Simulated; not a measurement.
# CrInC4N4: from a guess to a relaxed structure

The task: take a trial cell of CrInC4N4 to zero force and stress.

Computed with an electronic-structure code (DFT PBE, scalar-relativistic, plane waves, PAW, unless a step's input says otherwise).

### Step 1. The starting structure

The structure is cubic, space group P-43m (No. 215). The conventional cell has a = 6.011 Å, b = 6.011 Å, c = 6.011 Å, α = 90.00°, β = 90.00°, γ = 90.00°. Cr (site symmetry -43m) has 4 C at 1.94 Å in its first shell of neighbours. In (site symmetry -43m) is surrounded by 4 N at 2.10 Å. C (site symmetry 3m) has 1 N at 1.17 Å and 1 Cr at 1.94 Å in its first shell of neighbours. N (site symmetry 3m) is surrounded by 1 C at 1.17 Å.

Structure file:

```xyz
10
Lattice="6.0108 0.0000 0.0000 0.0000 6.0108 0.0000 0.0000 0.0000 6.0108" Properties=species:S:1:pos:R:3 pbc="T T T"
Cr    0.0000    0.0000    0.0000
In    3.0054    3.0054    3.0054
C     1.1189    1.1189    1.1189
C     1.1189    4.8919    4.8919
C     4.8919    1.1189    4.8919
C     4.8919    4.8919    1.1189
N     1.7944    1.7944    1.7944
N     1.7944    4.2164    4.2164
N     4.2164    1.7944    4.2164
N     4.2164    4.2164    1.7944
```

The cell is invented: two interpenetrating cyanide-bridged diamond nets (P-43m, No. 215). Its size is a rough estimate.

### Step 2. The guess as it stands, on a coarse mesh

input.yaml reads:

```yaml
crystal:
  lattice:
    - [6.01079365, 0.0, 0.0]
    - [0.0, 6.01079365, 0.0]
    - [0.0, 0.0, 6.01079365]
  atoms:
    - { symbol: Cr, position: [0.0, 0.0, 0.0], spin: 3.0 }
    - { symbol: In, position: [0.5, 0.5, 0.5] }
    - { symbol: C, position: [0.18614927, 0.18614927, 0.18614927] }
    - { symbol: C, position: [0.18614927, 0.81385073, 0.81385073] }
    - { symbol: C, position: [0.81385073, 0.18614927, 0.81385073] }
    - { symbol: C, position: [0.81385073, 0.81385073, 0.18614927] }
    - { symbol: "N", position: [0.2985304, 0.2985304, 0.2985304] }
    - { symbol: "N", position: [0.2985304, 0.7014696, 0.7014696] }
    - { symbol: "N", position: [0.7014696, 0.2985304, 0.7014696] }
    - { symbol: "N", position: [0.7014696, 0.7014696, 0.2985304] }
basis:
  ecutwfc: 420
kpoints:
  mp_grid: { grid: [4, 4, 4] }
hamiltonian:
  xc: pbe
scf:
  occupations: { method: gaussian, width: 0.1 }
  lower_state_search: "off"
output:
  forces: true
  stress: true
  eigenvalues: true
  populations: true
magnetization:
  spin_polarized: true
```

The run is started by

```console
> dft run input.yaml --threads 1 --pin off --max-ram 2560MiB --backend cpu --events-out ev --progress --plain --runs-dir out
```

The log of the run (excerpt; [...] marks lines left out):

```text
Warning: RAYON_NUM_THREADS=1 ignored (pool sized by the plan → 1); use --threads N
[...]
Pseudopotentials: kind: paw
Pseudopotential: Cr, paw, valence charge 14, recommended cutoff 420 eV (normal), Cr.paw
Pseudopotential: In, paw, valence charge 13, recommended cutoff 420 eV (normal), In.paw
Pseudopotential: C, paw, valence charge 4, recommended cutoff 420 eV (normal), C.paw
Pseudopotential: N, paw, valence charge 5, recommended cutoff 420 eV (normal), N.paw
Functional definition: PBE
[...]
Crystal: 10 atoms, lattice volume = 217.168 Å³
Basis set: ecut = 420 eV, 4169 PW (Γ), exchange–correlation on 90×90×90 points (8 copies of the dense FFT grid, shifted against one another)
[...]
  atom   7  N      0.83241049     0.83241049     0.83241049
  atom   8  N      0.83241049    -0.83241049    -0.83241049
[...]
--- Stress (GPa, compression-positive) ---
        3.261970      -0.000000      -0.000000
        0.000000       3.261970      -0.000000
        0.000000      -0.000000       3.261970
  P = ⅓ Tr σ = 3.2620 GPa (32.620 kbar)
--- Band table (eV; the first three rows and the last of 20) ---
[...]
--- Löwdin populations: 10 sites ---
  site symbol       q [e]    m [muB]
     0     Cr     13.1472     3.5480
     1     In     11.8972     0.0616
     2      C      4.0854     0.0902
     3      C      4.0854     0.0902
     4      C      4.0854     0.0902
     5      C      4.0854     0.0902
     6      N      5.2667     0.2230
     7      N      5.2667     0.2230
     8      N      5.2667     0.2230
     9      N      5.2667     0.2230
  spilling = 0.008682 (of n_electrons = 63.000000)
```

Wall time 8 s (1 thread of AMD EPYC 9R45 (Zen 5), shared host); peak memory 0.57 GiB.

Site by site:

| atom | moment in the atom's sphere (μB) | Löwdin electrons |
| --- | --- | --- |
| Cr1 | 2.54 | 13.15 |
| In2 | 0.01 | 11.90 |
| C3 | -0.01 | 4.09 |
| C4 | -0.01 | 4.09 |
| C5 | -0.01 | 4.09 |
| C6 | -0.01 | 4.09 |
| N7 | 0.08 | 5.27 |
| N8 | 0.08 | 5.27 |
| N9 | 0.08 | 5.27 |
| N10 | 0.08 | 5.27 |

The Löwdin counts miss 0.55 of the 63 electrons, which the atomic orbitals do not span, so they are no charges.

Read-out: pressure 3.3 GPa, largest force 1.44 eV/Å, gap on this mesh 0.91 eV. A guess like this is first relaxed loosely on the coarse mesh.

### Step 3. Rough relaxation on the coarse mesh

input.yaml, as its differences from that of step 2:

```diff
@@ -32 +32,6 @@
   spin_polarized: true
+relax:
+  adjacent_minimum: "off"
+  f_tol: 0.04
+  max_steps: 70
+  cell: { stress_tol: 0.4 }
```

The run is started by

```console
> dft run input.yaml --threads 1 --pin off --max-ram 2560MiB --backend cpu --events-out ev --progress --plain --runs-dir out
```

The log of the run:

```text
Warning: RAYON_NUM_THREADS=1 ignored (pool sized by the plan → 1); use --threads N
Engine: dft, x86_64-unknown-linux-gnu
Pseudopotentials: kind: paw
Pseudopotential: Cr, paw, valence charge 14, recommended cutoff 420 eV (normal), Cr.paw
Pseudopotential: In, paw, valence charge 13, recommended cutoff 420 eV (normal), In.paw
Pseudopotential: C, paw, valence charge 4, recommended cutoff 420 eV (normal), C.paw
Pseudopotential: N, paw, valence charge 5, recommended cutoff 420 eV (normal), N.paw
Functional definition: PBE
  parameter kappa = 0.804
  parameter beta = 0.06672455060314922
  exchange = pbe_x(kappa = kappa, mu = beta*pi^2/3)
  correlation = pbe_c(beta = beta)
Crystal: 10 atoms, lattice volume = 217.168 Å³
Basis set: ecut = 420 eV, 4169 PW (Γ), exchange–correlation on 90×90×90 points (8 copies of the dense FFT grid, shifted against one another)
Bands: 43, of which v1, the nominal top of the filled ones, is band 32 counted from 1 (31 counted from 0)
Symmetry: 24 space group operations
Space group: P-43m (ITA 215), of the structure as read, at distance tolerance 6.0e-5 Å
Magnetic group: BNS 215.70 (UNI 1572), of the structure as read, at distance tolerance 6.0e-5 Å
k-points: 10 of 64 (time reversal used)
Non-local potential: Cr, projectors of the file, l = 0: 3, l = 1: 2, l = 2: 3, l = 3: 1
Non-local potential: In, projectors of the file, l = 0: 2, l = 1: 2, l = 2: 2, l = 3: 2
Non-local potential: C, projectors of the file, l = 0: 2, l = 1: 2, l = 2: 1
Non-local potential: N, projectors of the file, l = 0: 2, l = 1: 2, l = 2: 1
PAW form: soft (Blöchl's): semilocal exchange-correlation on the pseudo side does not see the compensation charge
PAW one-centre angular grid: Cr, 590 points (default); XC on 64 Gauss nodes
PAW one-centre angular grid: In, 590 points (default); XC on 64 Gauss nodes
PAW one-centre angular grid: C, 110 points (default); XC on 64 Gauss nodes
PAW one-centre angular grid: N, 110 points (default); XC on 64 Gauss nodes
Initial density: superposition of atomic densities (chi_scale 0.1, normalization cell, long waves kept (reshape's long-wave potential 0.12 eV rms))
Starting moments: Σ|m| = 3 μB on 1 of 10 sites
Initial wavefunctions: pseudopotential atomic-orbital guess
Functional: x = pbe(κ = 0.804, μ = 0.2195149727645171), c = pbe(β = 0.06672455060314922)
SCF iter   1: F=—  HF=-11516.768003 eV  |F-HF|=—  |Δ(HF+E_count)|=         —  Δρ=6.22e-2 (↑6.22e-2 ↓4.38e-2)  dr2=2.41e1  dr2_m=1.57e0  M=4.993 μB ∫|m|=4.995 μB  β_m=0.30  ethr=3.10e-3  ⟨swp⟩=6.0  Hψ=3632  notcnv=0  defer=6
preconditioner: auto → Resta (q_TF=auto, 2.220 Å⁻¹)  ε∞=3.4  [insulator: Δε(μ)=0.333 eV  Ē_g=12.186 eV  σ=0.100 eV  W_gap=0.98  n_scr=32 (ndim 8)  ℏωp=18.7 eV  f_vac=0.200  D(μ)=0.31/eV (n_scr^D=0)  ε∞_Penn≈3.4]
spin=Collinear: Resta preconditioning applied to the charge; magnetization (m = ρ↑ − ρ↓) channel mixes plain (no charge-response kernel on spin).
SCF iter   2: F=—  HF=-11512.656326 eV  |F-HF|=—  |Δ(HF+E_count)|=    4.11e0  Δρ=3.16e-2 (↑3.15e-2 ↓3.16e-2)  dr2=7.15e0  dr2_m=1.47e-1  M=5.000 μB ∫|m|=5.018 μB  β_m=0.30  ethr=3.10e-3  ⟨swp⟩=3.0  Hψ=1832  notcnv=0  defer=110
SCF iter   3: F=—  HF=-11511.135244 eV  |F-HF|=—  |Δ(HF+E_count)|=    1.52e0  Δρ=2.30e-2 (↑2.30e-2 ↓1.76e-2)  dr2=3.06e0  dr2_m=2.66e-1  M=5.000 μB ∫|m|=5.037 μB  β_m=0.30  ethr=3.10e-3  ⟨swp⟩=2.5  Hψ=1785  notcnv=0  defer=128
SCF iter   4: F=—  HF=-11510.416239 eV  |F-HF|=—  |Δ(HF+E_count)|=   7.19e-1  Δρ=8.62e-3 (↑7.02e-3 ↓8.62e-3)  dr2=2.55e-1  dr2_m=4.00e-2  M=5.000 μB ∫|m|=5.059 μB  β_m=0.30  ethr=3.10e-3  ⟨swp⟩=2.9  Hψ=1645  notcnv=0  defer=128
Mixer restart at iter 4: flushing history
spin-set hold released at iteration 4 (the charge has settled, or the pull on large starting moments outlasts its swing): the magnetisation degrees of freedom join the quasi-Newton model from the next iteration; the mixer history was flushed
SCF iter   5: F=—  HF=-11510.432924 eV  |F-HF|=—  |Δ(HF+E_count)|=   1.67e-2  Δρ=5.92e-3 (↑5.44e-3 ↓5.92e-3)  dr2=1.28e-1  dr2_m=3.04e-2  M=5.000 μB ∫|m|=5.073 μB  β_m=0.55  ethr=4.04e-4  ⟨swp⟩=2.0  Hψ=996  notcnv=0  defer=130
SCF iter   6: F=—  HF=-11510.479346 eV  |F-HF|=—  |Δ(HF+E_count)|=   4.64e-2  Δρ=6.82e-3 (↑6.82e-3 ↓2.88e-3)  dr2=1.95e-1  dr2_m=1.32e-2  M=5.000 μB ∫|m|=5.100 μB  β_m=0.48  ethr=2.03e-4  ⟨swp⟩=2.0  Hψ=1171  notcnv=0  defer=130
SCF iter   7: F=—  HF=-11510.469501 eV  |F-HF|=—  |Δ(HF+E_count)|=   9.85e-3  Δρ=8.09e-4 (↑5.94e-4 ↓8.09e-4)  dr2=6.28e-3  dr2_m=4.46e-4  M=5.000 μB ∫|m|=5.134 μB  β_m=0.66  ethr=2.03e-4  ⟨swp⟩=2.0  Hψ=1532  notcnv=0  defer=130
SCF iter   8: F=—  HF=-11510.472544 eV  |F-HF|=—  |Δ(HF+E_count)|=   3.04e-3  Δρ=5.81e-4 (↑5.81e-4 ↓4.44e-4)  dr2=2.44e-3  dr2_m=2.93e-5  M=5.000 μB ∫|m|=5.148 μB  β_m=0.58  ethr=9.98e-6  ⟨swp⟩=2.0  Hψ=1159  notcnv=0  defer=130
SCF iter   9: F=—  HF=-11510.472496 eV  |F-HF|=—  |Δ(HF+E_count)|=   4.77e-5  Δρ=2.18e-4 (↑1.48e-4 ↓2.18e-4)  dr2=1.59e-4  dr2_m=3.21e-5  M=5.000 μB ∫|m|=5.152 μB  β_m=0.73  ethr=3.87e-6  ⟨swp⟩=2.5  Hψ=1373  notcnv=0  defer=130
SCF iter  10: F=—  HF=-11510.472756 eV  |F-HF|=—  |Δ(HF+E_count)|=   2.60e-4  Δρ=8.16e-5 (↑8.16e-5 ↓4.66e-5)  dr2=2.61e-5  dr2_m=3.57e-6  M=5.000 μB ∫|m|=5.154 μB  β_m=0.75  ethr=2.52e-7  ⟨swp⟩=2.0  Hψ=1119  notcnv=0  defer=130
SCF iter  11: F=—  HF=-11510.472685 eV  |F-HF|=—  |Δ(HF+E_count)|=   7.11e-5  Δρ=1.70e-5 (↑1.70e-5 ↓1.19e-5)  dr2=1.41e-6  dr2_m=1.84e-7  M=5.000 μB ∫|m|=5.155 μB  β_m=0.88  ethr=4.14e-8  ⟨swp⟩=2.1  Hψ=1159  notcnv=0  defer=132
SCF iter  12: F=—  HF=-11510.472687 eV  |F-HF|=—  |Δ(HF+E_count)|=   1.94e-6  Δρ=4.76e-6 (↑4.76e-6 ↓2.65e-6)  dr2=1.32e-7  dr2_m=9.10e-9  M=5.000 μB ∫|m|=5.155 μB  β_m=0.94  ethr=2.24e-9  ⟨swp⟩=2.0  Hψ=1088  notcnv=0  defer=132
SCF iter  13: F=-11510.472687 eV  HF=-11510.472687 eV  |F-HF|=2.10e-9  |Δ(HF+E_count)|=   9.83e-8  Δρ=1.14e-6 (↑1.14e-6 ↓8.09e-7)  dr2=7.23e-9  dr2_m=6.01e-10  M=5.000 μB ∫|m|=5.155 μB  ethr=1.59e-10  ⟨swp⟩=11.8  Hψ=4500  notcnv=0
SCF 1 converged in 13 iterations: F = -11510.472687 eV  dr2 = 7.23e-9
relax step   1: F+E_penalty+E_count = -11510.47268713 eV  Δ(F+E_penalty+E_count) = +0.000e0 eV  max|allowed force component| = 8.324e-1 eV/Å  Δτ_max = 0.0000 Å  P = +3.262 GPa  Ω = 217.168 Å³  (13 SCF iters, dr2 threshold 1.00e-7 eV, accepted)
[... 17 lines left out ...]
relax step   2: F+E_penalty+E_count = -11510.66323408 eV  Δ(F+E_penalty+E_count) = -1.905e-1 eV  max|allowed force component| = 3.874e-1 eV/Å  Δτ_max = 0.0341 Å  P = +1.226 GPa  Ω = 221.789 Å³  energy of the carried Pulay correction = -8.098e-3 eV  (8 SCF iters, dr2 threshold 1.00e-6 eV, accepted)
[... 14 lines left out ...]
relax step   3: F+E_penalty+E_count = -11510.72321552 eV  Δ(F+E_penalty+E_count) = -5.998e-2 eV  max|allowed force component| = 1.346e-1 eV/Å  Δτ_max = 0.0293 Å  P = +0.188 GPa  Ω = 227.826 Å³  energy of the carried Pulay correction = -1.842e-2 eV  (8 SCF iters, dr2 threshold 1.00e-6 eV, accepted)
[... 12 lines left out ...]
relax step   4: F+E_penalty+E_count = -11510.72450555 eV  Δ(F+E_penalty+E_count) = -1.290e-3 eV  max|allowed force component| = 7.950e-3 eV/Å  Δτ_max = 0.0081 Å  P = +0.024 GPa  Ω = 229.569 Å³  energy of the carried Pulay correction = -2.135e-2 eV  (7 SCF iters, dr2 threshold 1.00e-6 eV, accepted)
[... 12 lines left out ...]
relax step   5: F+E_penalty+E_count = -11510.75198279 eV  Δ(F+E_penalty+E_count) = -2.748e-2 eV  max|allowed force component| = 8.944e-3 eV/Å  Δτ_max = 0.0000 Å  P = +0.193 GPa  Ω = 229.569 Å³  stress off target by 1.93e-1 GPa  SCF on the basis re-selected at this cell (its energy is not comparable with the rows above)  (7 SCF iters)
basis re-selected at this cell: Δ(F+E_penalty+E_count) = -2.748e-2 eV, ΔP = +0.170 GPa vs the last step (what re-selecting the basis moved, of the pressure what is left beyond the Pulay correction that the steps carried, after the strain that the cell walked since its last selection, with what the two solves' SCF thresholds leave and, on support functions, any second-order correction that the steps lacked; it is no measure of the basis error at this ecutwfc). This SCF's stress stands 1.93e-1 GPa from its target on what of the cell is left free (relax.cell.stress_tol is 4.00e-1 GPa) and its largest allowed force component is 8.94e-3 eV/Å (relax.f_tol is 4.00e-2 eV/Å): within both
SCF converged after 7 iterations
Magnetization: 5.0000 μB (34.0000 up, 29.0000 down)
Absolute magnetization: 5.1353 μB (∫|ρ↑−ρ↓|, with the PAW one-centre terms)
Spin contamination: 0.0176 ħ² per cell (⟨S²⟩ above its minimum at these occupations)
Per-site moments (μB) at R_I (Å): [(2.8667072222143064, 0.8434595067414621), (0.007471697502438524, 0.8579605763775043), (-0.0068593876500362295, 0.4859665851251195), (-0.006859387650036255, 0.4859665851251196), (-0.006859387650036261, 0.48596658512511937), (-0.006859387650036239, 0.48596658512511937), (0.058868161884344926, 0.4859665851251195), (0.05886816188434495, 0.4859665851251196), (0.058868161884344884, 0.48596658512511937), (0.05886816188434488, 0.48596658512511937)]
Free energy (F): -11510.751983 eV
Harris-Foulkes:  -11510.751983 eV  (|F-HF|=1.61e-8)
Internal energy: -11510.751983 eV  (E = F + TS)
E sigma→0 (E₀):  -11510.751983 eV
Fermi energy:    2.324644 eV
--- Per-component energies (eV) ---
  E_band       = -776.075676
  E_kinetic    = 1436.906513
  E_local      = -6932.841142  (includes V_loc(G=0)·N_el)
  E_nonlocal   = 754.488826
  E_hartree    = 2709.120886
  E_xc         = -768.986999
  E_vxc        = -795.475433  (∫ρ·V_xc dr)
  E_paw        = -6264.454668  (= ΣΔE_a)
  E_vpaw       = -657.397822  (= ΣTr[D̂ρ^β])
  E_aug_tail   = 0.000777  (compensation charges beyond the density's cutoff)
  E_ewald      = -2444.986177
  E_smearing   = -0.000000  (= −TS)
  E_closure    = 0.000000  (closes the sum)
  Σ components = -11510.751983   (vs F -11510.751983, Δ=0.00e0)
--- Forces (eV/Å), atoms counted from 1 ---
  atom   1  Cr     0.00000000     0.00000000    -0.00000000
  atom   2  In     0.00000000     0.00000000    -0.00000000
  atom   3  C      0.00894360     0.00894360     0.00894360
  atom   4  C      0.00894360    -0.00894360    -0.00894360
  atom   5  C     -0.00894360     0.00894360    -0.00894360
  atom   6  C     -0.00894360    -0.00894360     0.00894360
  atom   7  N     -0.00103326    -0.00103326    -0.00103326
  atom   8  N     -0.00103326     0.00103326     0.00103326
  atom   9  N      0.00103326    -0.00103326     0.00103326
  atom  10  N      0.00103326     0.00103326    -0.00103326
  max |Σ_I F_I| component: 7.59e-18 eV/Å
--- Stress (GPa, compression-positive) ---
        0.193449       0.000000       0.000000
        0.000000       0.193449       0.000000
        0.000000      -0.000000       0.193449
  P = ⅓ Tr σ = 0.1934 GPa (1.934 kbar)
--- Band table (eV; the first three rows and the last of 20) ---
  k-point 0 ↑: bands = ["-70.5320", "-41.9006", "-41.9006", "-41.9006", "-16.9600", "-16.9246", "-16.9246", "-16.9246", "-14.1180", "-14.1180", "-14.1180", "-13.9471", "-13.9471", "-8.6435", "-6.2546", "-6.2546", "-6.2546", "-4.8417", "-3.3644", "-3.3644", "-3.3058", "-3.3058", "-3.3058", "-2.8732", "-2.8732", "-2.8732", "-2.8517", "-2.8517", "-2.8517", "0.7046", "0.7046", "1.4135", "1.4135", "1.4135", "4.2390", "4.8529", "4.8529", "4.8529", "5.4490", "5.4490", "5.8303", "5.8303", "5.8303"]
[... 3 lines left out ...]
--- Relaxed structure (4 steps of the walk, 4 accepted, 1 SCFs on fresh bases) ---
  F+E_penalty+E_count = -11510.75198279 eV   max|allowed force component| = 8.944e-3 eV/Å   (the final SCF, on the basis selected at the relaxed cell)
  cell:  # Å, volume = 229.5688 Å³
    - [6.1230946993091955, -4.012354050806741e-34, 4.365441207277735e-33]
    - [1.364200377274292e-34, 6.1230946993091955, -1.8649421628149733e-32]
    - [4.1086505480261036e-33, -1.8649421628149733e-32, 6.1230946993091955]
  atoms:
    - { symbol: Cr, position: [7.215035056047698e-21, 1.5873077123305404e-19, -1.4430070112095664e-20] }
    - { symbol: In, position: [0.5, 0.5, 0.5] }
    - { symbol: C, position: [0.19280073317319454, 0.19280073317319454, 0.19280073317319454] }
    - { symbol: C, position: [0.19280073317319454, 0.8071992668268055, 0.8071992668268054] }
    - { symbol: C, position: [0.8071992668268054, 0.19280073317319454, 0.8071992668268054] }
    - { symbol: C, position: [0.8071992668268054, 0.8071992668268054, 0.19280073317319454] }
    - { symbol: N, position: [0.303884564893543, 0.303884564893543, 0.303884564893543] }
    - { symbol: N, position: [0.303884564893543, 0.696115435106457, 0.696115435106457] }
    - { symbol: N, position: [0.696115435106457, 0.303884564893543, 0.696115435106457] }
    - { symbol: N, position: [0.696115435106457, 0.696115435106457, 0.303884564893543] }
--- Löwdin populations: 10 sites ---
  site symbol       q [e]    m [muB]
     0     Cr     13.1456     3.8458
     1     In     11.8969     0.0516
     2      C      4.0833     0.0763
     3      C      4.0833     0.0763
     4      C      4.0833     0.0763
     5      C      4.0833     0.0763
     6      N      5.2710     0.1672
     7      N      5.2710     0.1672
     8      N      5.2710     0.1672
     9      N      5.2710     0.1672
  spilling = 0.008576 (of n_electrons = 63.000000)
```

Wall time 31 s (1 thread of AMD EPYC 9R45 (Zen 5), shared host); peak memory 0.6 GiB.

The steps of the relaxation:

| step | E - E(step 1) (eV/cell) | largest force component (eV/Å) | pressure (GPa) | volume (Å³) |
| --- | --- | --- | --- | --- |
| 1 | 0.0000 | 0.8324 | 3.26 | 217.17 |
| 2 | -0.1905 | 0.3874 | 1.23 | 221.79 |
| 3 | -0.2505 | 0.1346 | 0.19 | 227.83 |
| 4 | -0.2518 | 0.0080 | 0.02 | 229.57 |
| 5 | -0.2793 | 0.0089 | 0.19 | 229.57 |

Step 1 is the start. Step 5 repeats the geometry before it on a plane-wave basis chosen anew for that cell, so its energy need not be comparable with the rows above.

|  | before | after | change |
| --- | --- | --- | --- |
| a (Å) | 6.011 | 6.123 | +1.9 % |
| b (Å) | 6.011 | 6.123 | +1.9 % |
| c (Å) | 6.011 | 6.123 | +1.9 % |
| volume (Å³/atom) | 21.72 | 22.96 | +5.7 % |
| shortest distance (Å) | 1.170 | 1.178 | +0.7 % |
| space group (0.01 Å) | P-43m | P-43m | same |

The run keeps the 24 symmetry operations of the start, so it could not have lowered the symmetry.

Per atom:

```
atom  moment in the atom's sphere (μB)  Löwdin electrons
 Cr1                              2.87             13.15
 In2                              0.01             11.90
  C3                             -0.01              4.08
  C4                             -0.01              4.08
  C5                             -0.01              4.08
  C6                             -0.01              4.08
  N7                              0.06              5.27
  N8                              0.06              5.27
  N9                              0.06              5.27
 N10                              0.06              5.27
```

The Löwdin counts miss 0.54 of the 63 electrons, which the atomic orbitals do not span, so they are no charges.

(Part 1 of 3 ends here.)
